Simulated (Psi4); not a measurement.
**SnH2ClO (SMILES [OH][SnH][Cl]) at UHF/def2-QZVP (density fitting, core potential, sweep point 5)**

Aim: the vertical electron affinity of SnH2ClO at UHF/def2-QZVP (density fitting, core potential, sweep point 5), from 2 runs. 

The calculation is run with Psi4 1.11.

### 1 The structure to begin with

SnH2ClO has 5 atoms, charge 0, and is taken as a doublet. As SMILES, `[OH][SnH][Cl]`. Geometry: relaxed at PBE0-D4/def2-TZVP. This is one conformer, not always the lowest.

Bond lengths: O1–Sn2 1.964 Å, Sn2–Cl3 2.353 Å, O1–H4 0.962 Å, Sn2–H5 1.737 Å. Angles: O1–Sn2–Cl3 105.0°, O1–Sn2–H5 104.0°, Cl3–Sn2–H5 108.1°, Sn2–O1–H4 113.5°.

### 2 The energy at UHF/def2-QZVP (density fitting, core potential, sweep point 5)

Contents of calc.inp:

```
memory 1600 mb

molecule {
  0 2
  O     -1.283600     0.069700    -0.537300
  Sn     0.678700     0.118800    -0.475700
  Cl     1.263300    -1.237700     1.355600
  H     -1.653300    -0.790500    -0.318200
  H      1.044700     1.766200    -0.065800
  symmetry c1
}

set basis def2-QZVP
set reference uhf
set puream true
set scf_type df
set maxiter 150

energy('scf')
```

Launch:

```
$ psi4 -n 1 calc.inp calc.out
```

calc.out:

```text
Psi4 1.11 release

   => Loading Basis Set <=

    Name: DEF2-QZVP
    Role: ORBITAL
    Keyword: BASIS

    !!!  WARNING: ECP capability is in beta. Please check occupations closely.  !!!

         ---------------------------------------------------------
                                   SCF
                              UHF Reference
                        1 Threads,   1525 MiB Core
         ---------------------------------------------------------

  ==> Geometry <==

    Molecular point group: c1
    Full point group: C1

    Geometry (in Angstrom), charge = 0, multiplicity = 2:

       Center              X                  Y                   Z               Mass
    ------------   -----------------  -----------------  -----------------  -----------------
         O           -1.887535465930     0.225519844437    -0.429626476549    15.994914619570
         SN           0.074764534070     0.274619844437    -0.368026476549   119.902201630000
         CL           0.659364534070    -1.081880155563     1.463273523451    34.968852682000
         H           -2.257235465930    -0.634680155563    -0.210526476549     1.007825032230
         H            0.440764534070     1.922019844437     0.041873523451     1.007825032230

  Running in c1 symmetry.

  Rotational constants: A =      0.31483  B =      0.09566  C =      0.07503 [cm^-1]
  Rotational constants: A =   9438.31309  B =   2867.91366  C =   2249.39658 [MHz]
  Nuclear repulsion =  175.205929457982222

  Charge       = 0
  Multiplicity = 2
  Electrons    = 49
  Nalpha       = 25
  Nbeta        = 24

  ==> Algorithm <==

  SCF Algorithm Type is DF.
  DIIS enabled.
  MOM disabled.
  Fractional occupation disabled.
  Guess Type is SAD.
  Energy threshold   = 1.00e-06
  Density threshold  = 1.00e-06
  Integral threshold = 1.00e-12

  ==> Primary Basis <==

  Basis Set: DEF2-QZVP
    Blend: DEF2-QZVP
    Number of shells: 81
    Number of basis functions: 269
    Number of Cartesian functions: 332
    Spherical Harmonics?: true
    Max angular momentum: 4

  Core potential: DEF2-QZVP
    Number of shells: 4
    Number of ECP primitives: 18
    Number of ECP core electrons: 28
    Max angular momentum: 3

   => Loading Basis Set <=

    Name: (DEF2-QZVP AUX)
    Role: JKFIT
    Keyword: DF_BASIS_SCF

  ==> Integral Setup <==

  DFHelper Memory: AOs need 0.254 GiB; user supplied 1.118 GiB.
  SCF_SUBTYPE=INCORE selected. In-core MEM_DF algorithm will be used.
  Using in-core AOs.

  ==> MemDFJK: Density-Fitted J/K Matrices <==

    J tasked:                   Yes
    K tasked:                   Yes
    wK tasked:                   No
    Memory [MiB]:              1144
    Algorithm:                 Core
    Schwarz Cutoff:           1E-12
    Mask sparsity (%):       5.5942
    Fitting Condition:        1E-10

   => Auxiliary Basis Set <=

  Basis Set: (DEF2-QZVP AUX)
    Blend: DEF2-UNIVERSAL-JKFIT
    Number of shells: 121
    Number of basis functions: 459
    Number of Cartesian functions: 597
    Spherical Harmonics?: true
    Max angular momentum: 5

  Minimum eigenvalue in the overlap matrix is 3.2010227377E-04.
  Reciprocal condition number of the overlap matrix is 4.7346359319E-05.
    Using symmetric orthogonalization.

  ==> Pre-Iterations <==

  SCF Guess: Superposition of Atomic Densities via on-the-fly atomic UHF (no occupation information).

   -------------------------
    Irrep   Nso     Nmo
   -------------------------
     A        269     269
   -------------------------
    Total     269     269
   -------------------------

  ==> Iterations <==

                           Total Energy        Delta E     RMS |[F,P]|

   @DF-UHF iter SAD:  -747.00587063362582   -7.47006e+02   0.00000e+00
   @DF-UHF iter   1:  -748.78653979751402   -1.78067e+00   2.68769e-03 DIIS/ADIIS
   @DF-UHF iter   2:  -748.89540482819859   -1.08865e-01   1.95760e-03 DIIS/ADIIS
   @DF-UHF iter   3:  -748.98411311527582   -8.87083e-02   2.33528e-04 DIIS/ADIIS
   @DF-UHF iter   4:  -748.98617244154354   -2.05933e-03   8.37186e-05 DIIS
   @DF-UHF iter   5:  -748.98676028869170   -5.87847e-04   2.75527e-05 DIIS
   @DF-UHF iter   6:  -748.98686136902165   -1.01080e-04   1.22451e-05 DIIS
   @DF-UHF iter   7:  -748.98688138218483   -2.00132e-05   5.45014e-06 DIIS
   @DF-UHF iter   8:  -748.98688624290867   -4.86072e-06   2.81098e-06 DIIS
   @DF-UHF iter   9:  -748.98688769464195   -1.45173e-06   1.55168e-06 DIIS
   @DF-UHF iter  10:  -748.98688818997744   -4.95335e-07   7.28143e-07 DIIS
  Energy and wave function converged.

  ==> Post-Iterations <==

   @Spin Contamination Metric:   1.295072022E-02
   @S^2 Expected:                7.500000000E-01
   @S^2 Observed:                7.629507202E-01
   @S   Expected:                5.000000000E-01
   @S   Observed:                5.000000000E-01

    Orbital Energies [Eh]
    ---------------------

    Alpha Occupied:

       1A   -104.819140     2A    -20.556315     3A    -10.544880
       4A     -8.013179     5A     -8.010336     6A     -8.010196
       7A     -5.908020     8A     -4.100022     9A     -4.095655
      10A     -4.092999    11A     -1.392257    12A     -1.368760
      13A     -1.364714    14A     -1.361070    15A     -1.359686
      16A     -1.287923    17A     -1.068687    18A     -0.705424
      19A     -0.616978    20A     -0.535480    21A     -0.514974
      22A     -0.498246    23A     -0.463506    24A     -0.455669
      25A     -0.357001

    Alpha Virtual:

      26A      0.056120    27A      0.059953    28A      0.090625
      29A      0.110803    30A      0.135526    31A      0.156467
      32A      0.170353    33A      0.182167    34A      0.212708
      35A      0.227257    36A      0.253442    37A      0.273545
      38A      0.294239    39A      0.315537    40A      0.331061
      41A      0.344624    42A      0.358655    43A      0.413527
      44A      0.446389    45A      0.450342    46A      0.463805
      47A      0.489058    48A      0.496895    49A      0.518793
      50A      0.522502    51A      0.543810    52A      0.550268
      53A      0.583988    54A      0.628281    55A      0.638824
      56A      0.662650    57A      0.673103    58A      0.679231
      59A      0.696693    60A      0.712092    61A      0.723596
      62A      0.744496    63A      0.763765    64A      0.764613
      65A      0.812845    66A      0.847823    67A      0.899375
      68A      0.935784    69A      0.955031    70A      0.970607
      71A      0.997860    72A      1.035477    73A      1.091750
      74A      1.194887    75A      1.223749    76A      1.240953
      77A      1.326642    78A      1.339721    79A      1.349088
      80A      1.355627    81A      1.365424    82A      1.381705
      83A      1.400549    84A      1.414682    85A      1.431474
      86A      1.457477    87A      1.461478    88A      1.470546
      89A      1.495407    90A      1.513808    91A      1.536936
      92A      1.544319    93A      1.556887    94A      1.568177
      95A      1.574776    96A      1.582727    97A      1.593429
      98A      1.617971    99A      1.622263   100A      1.657809
     101A      1.729598   102A      1.735226   103A      1.762107
     104A      1.793029   105A      1.802262   106A      1.823464
     107A      1.840994   108A      1.913314   109A      1.943135
     110A      1.959130   111A      1.978826   112A      1.994575
     113A      2.010867   114A      2.029909   115A      2.138601
     116A      2.170541   117A      2.186548   118A      2.229297
     119A      2.263829   120A      2.300130   121A      2.307884
     122A      2.355899   123A      2.406447   124A      2.430773
     125A      2.437701   126A      2.461458   127A      2.487526
     128A      2.537238   129A      2.607411   130A      2.669706
     131A      2.697446   132A      2.762478   133A      2.851722
     134A      2.894698   135A      2.920890   136A      2.928017
     137A      2.937896   138A      2.992785   139A      3.034083
     140A      3.120849   141A      3.262553   142A      3.278143
     143A      3.369685   144A      3.411316   145A      3.452476
     146A      3.464964   147A      3.484689   148A      3.523578
     149A      3.634479   150A      3.649742   151A      3.704494
     152A      3.755840   153A      3.763607   154A      3.798043
     155A      3.835864   156A      3.945468   157A      3.968990
     158A      3.973917   159A      3.974747   160A      3.976232
     161A      3.993756   162A      4.016064   163A      4.039538
     164A      4.092437   165A      4.145048   166A      4.174107
     167A      4.212290   168A      4.242615   169A      4.318562
     170A      4.337199   171A      4.343664   172A      4.349618
     173A      4.367226   174A      4.429959   175A      4.439754
     176A      4.483319   177A      4.564131   178A      4.628597
     179A      4.683390   180A      4.781640   181A      4.785850
     182A      4.805051   183A      4.883517   184A      5.020580
     185A      5.035942   186A      5.386004   187A      5.712304
     188A      5.883578   189A      5.981603   190A      6.092946
     191A      6.102896   192A      6.148362   193A      6.154819
     194A      6.222579   195A      6.257494   196A      6.323728
     197A      6.460717   198A      6.498146   199A      6.535953
     200A      6.919263   201A      6.965159   202A      7.567969
     203A      7.607160   204A      7.693700   205A      7.812710
     206A      8.027160   207A      8.051724   208A      8.108562
     209A      8.196968   210A      8.263684   211A      8.280604
     212A      8.291921   213A      8.329525   214A      8.533318
     215A      8.720565   216A      8.735173   217A      8.888326
     218A      8.964091   219A      9.060384   220A      9.131839
     221A      9.221457   222A      9.409365   223A      9.425987
     224A      9.570658   225A      9.604407   226A      9.880063
     227A      9.939009   228A      9.981672   229A     10.028495
     230A     10.101436   231A     10.120575   232A     10.302471
     233A     10.679765   234A     10.691941   235A     10.936938
     236A     11.320155   237A     11.330239   238A     11.350142
     239A     11.408868   240A     11.429124   241A     11.435834
     242A     11.525529   243A     11.708750   244A     11.724309
     245A     11.753117   246A     11.892387   247A     12.064486
     248A     12.354240   249A     12.490396   250A     12.721015
     251A     12.928016   252A     13.047017   253A     13.075658
     254A     14.447281   255A     14.483023   256A     14.514783
     257A     17.223278   258A     29.696560   259A     35.254528
     260A     35.341053   261A     35.366274   262A     43.301350
     263A     43.303431   264A     43.356531   265A     49.202522
     266A     73.131855   267A    100.123311   268A    256.291163
     269A    530.271187

    Beta Occupied:

       1A   -104.817941     2A    -20.551467     3A    -10.543656
       4A     -8.010137     5A     -8.009603     6A     -8.008033
       7A     -5.902933     8A     -4.095865     9A     -4.093560
      10A     -4.090019    11A     -1.386835    12A     -1.365313
      13A     -1.358627    14A     -1.357937    15A     -1.355830
      16A     -1.275954    17A     -1.059216    18A     -0.684831
      19A     -0.592986    20A     -0.502490    21A     -0.495847
      22A     -0.469472    23A     -0.456285    24A     -0.446758

    Beta Virtual:

      25A     -0.015506    26A      0.065657    27A      0.070527
      28A      0.103644    29A      0.117790    30A      0.156033
      31A      0.167589    32A      0.182942    33A      0.195759
      34A      0.221226    35A      0.243415    36A      0.263656
      37A      0.278419    38A      0.302977    39A      0.320171
      40A      0.335002    41A      0.351827    42A      0.368730
      43A      0.416657    44A      0.451830    45A      0.458573
      46A      0.472079    47A      0.494211    48A      0.510175
      49A      0.526213    50A      0.538573    51A      0.548640
      52A      0.558717    53A      0.587751    54A      0.642224
      55A      0.650034    56A      0.670846    57A      0.688914
      58A      0.693930    59A      0.709583    60A      0.732321
      61A      0.736162    62A      0.753408    63A      0.768657
      64A      0.778648    65A      0.824886    66A      0.862531
      67A      0.907694    68A      0.943885    69A      0.963138
      70A      0.976959    71A      1.005914    72A      1.040473
      73A      1.097616    74A      1.197818    75A      1.229123
      76A      1.245428    77A      1.332112    78A      1.347521
      79A      1.352908    80A      1.359976    81A      1.369689
      82A      1.389597    83A      1.409719    84A      1.421778
      85A      1.435995    86A      1.461760    87A      1.466510
      88A      1.475446    89A      1.502912    90A      1.518652
      91A      1.542187    92A      1.550308    93A      1.564119
      94A      1.573189    95A      1.578257    96A      1.588682
      97A      1.597060    98A      1.621975    99A      1.629630
     100A      1.663916   101A      1.736914   102A      1.743915
     103A      1.771678   104A      1.801175   105A      1.812637
     106A      1.830270   107A      1.850062   108A      1.924057
     109A      1.950117   110A      1.968477   111A      1.986757
     112A      2.006208   113A      2.019845   114A      2.036518
     115A      2.141986   116A      2.176681   117A      2.195631
     118A      2.235752   119A      2.269212   120A      2.304038
     121A      2.311174   122A      2.362634   123A      2.412960
     124A      2.437338   125A      2.440780   126A      2.469013
     127A      2.491854   128A      2.542199   129A      2.614929
     130A      2.677359   131A      2.704861   132A      2.764462
     133A      2.856289   134A      2.902678   135A      2.926958
     136A      2.932473   137A      2.942866   138A      2.996450
     139A      3.038870   140A      3.122369   141A      3.266106
     142A      3.281513   143A      3.371330   144A      3.414733
     145A      3.456302   146A      3.468162   147A      3.487257
     148A      3.525814   149A      3.635235   150A      3.650824
     151A      3.707951   152A      3.758833   153A      3.765782
     154A      3.799523   155A      3.840209   156A      3.947730
     157A      3.970675   158A      3.974321   159A      3.974745
     160A      3.978115   161A      3.995380   162A      4.017748
     163A      4.041646   164A      4.095599   165A      4.147637
     166A      4.176428   167A      4.216289   168A      4.245215
     169A      4.321384   170A      4.339594   171A      4.344811
     172A      4.350518   173A      4.368814   174A      4.432730
     175A      4.442215   176A      4.486430   177A      4.568611
     178A      4.633889   179A      4.686910   180A      4.784510
     181A      4.790052   182A      4.807889   183A      4.885478
     184A      5.024724   185A      5.040047   186A      5.388215
     187A      5.718409   188A      5.884696   189A      5.990376
     190A      6.093482   191A      6.103343   192A      6.148756
     193A      6.155568   194A      6.223318   195A      6.258411
     196A      6.328782   197A      6.462229   198A      6.499343
     199A      6.537857   200A      6.919846   201A      6.965764
     202A      7.568256   203A      7.607386   204A      7.694402
     205A      7.813676   206A      8.034656   207A      8.059796
     208A      8.108829   209A      8.197100   210A      8.265303
     211A      8.288501   212A      8.293430   213A      8.336507
     214A      8.540394   215A      8.728228   216A      8.742698
     217A      8.889354   218A      8.965627   219A      9.061315
     220A      9.132923   221A      9.228432   222A      9.411619
     223A      9.428248   224A      9.572465   225A      9.606179
     226A      9.882691   227A      9.942027   228A      9.984541
     229A     10.029601   230A     10.103298   231A     10.122180
     232A     10.304437   233A     10.680988   234A     10.693176
     235A     10.938488   236A     11.320600   237A     11.330896
     238A     11.351665   239A     11.410114   240A     11.430082
     241A     11.437311   242A     11.526880   243A     11.709878
     244A     11.728678   245A     11.757488   246A     11.896440
     247A     12.068327   248A     12.356571   249A     12.493470
     250A     12.723930   251A     12.934020   252A     13.051533
     253A     13.080136   254A     14.449444   255A     14.486964
     256A     14.517426   257A     17.224096   258A     29.697425
     259A     35.258359   260A     35.341548   261A     35.366551
     262A     43.302737   263A     43.303817   264A     43.358665
     265A     49.203896   266A     73.132543   267A    100.123940
     268A    256.291490   269A    530.271473

    Final Occupation by Irrep:
              A
    DOCC [    24 ]
    SOCC [     1 ]
    NA   [    25 ]
    NB   [    24 ]

  @DF-UHF Final Energy:  -748.98688818997744

   => Energetics <=

    Nuclear Repulsion Energy =            175.2059294579822222
    One-Electron Energy =               -1465.9528310775831415
    Two-Electron Energy =                 541.7600134296235410
    Total Energy =                       -748.9868881899774351

  UHF NO Occupations:
  HONO-2 :   23  A 1.9986898
  HONO-1 :   24  A 1.9958568
  HONO-0 :   25  A 1.0000000
  LUNO+0 :   26  A 0.0041432
  LUNO+1 :   27  A 0.0013102
  LUNO+2 :   28  A 0.0006491
  LUNO+3 :   29  A 0.0001232

Computation Completed

Properties will be evaluated at   0.000000,   0.000000,   0.000000 [a0]

Properties computed using the SCF density matrix

 Multipole Moments:

 ------------------------------------------------------------------------------------
     Multipole            Electronic (a.u.)      Nuclear  (a.u.)        Total (a.u.)
 ------------------------------------------------------------------------------------

 L = 1.  Multiply by 2.5417464519 to convert [e a0] to [Debye]
 Dipole X            :          7.9784872           -7.6774618            0.3010253
 Dipole Y            :         17.5507358          -17.4966484            0.0540874
 Dipole Z            :        -25.6553968           24.8941231           -0.7612737
 Magnitude           :                                                    0.8204141

 ------------------------------------------------------------------------------------

	total time  =          6 seconds =       0.10 minutes

    Psi4 run time: 0:00:06.35
```

Run time: 7.5 s. Hardware: 1 thread of Intel Xeon Platinum 8559C (Emerald Rapids), shared host; peak memory 0.54 GiB.

[end of part 1 of 2]
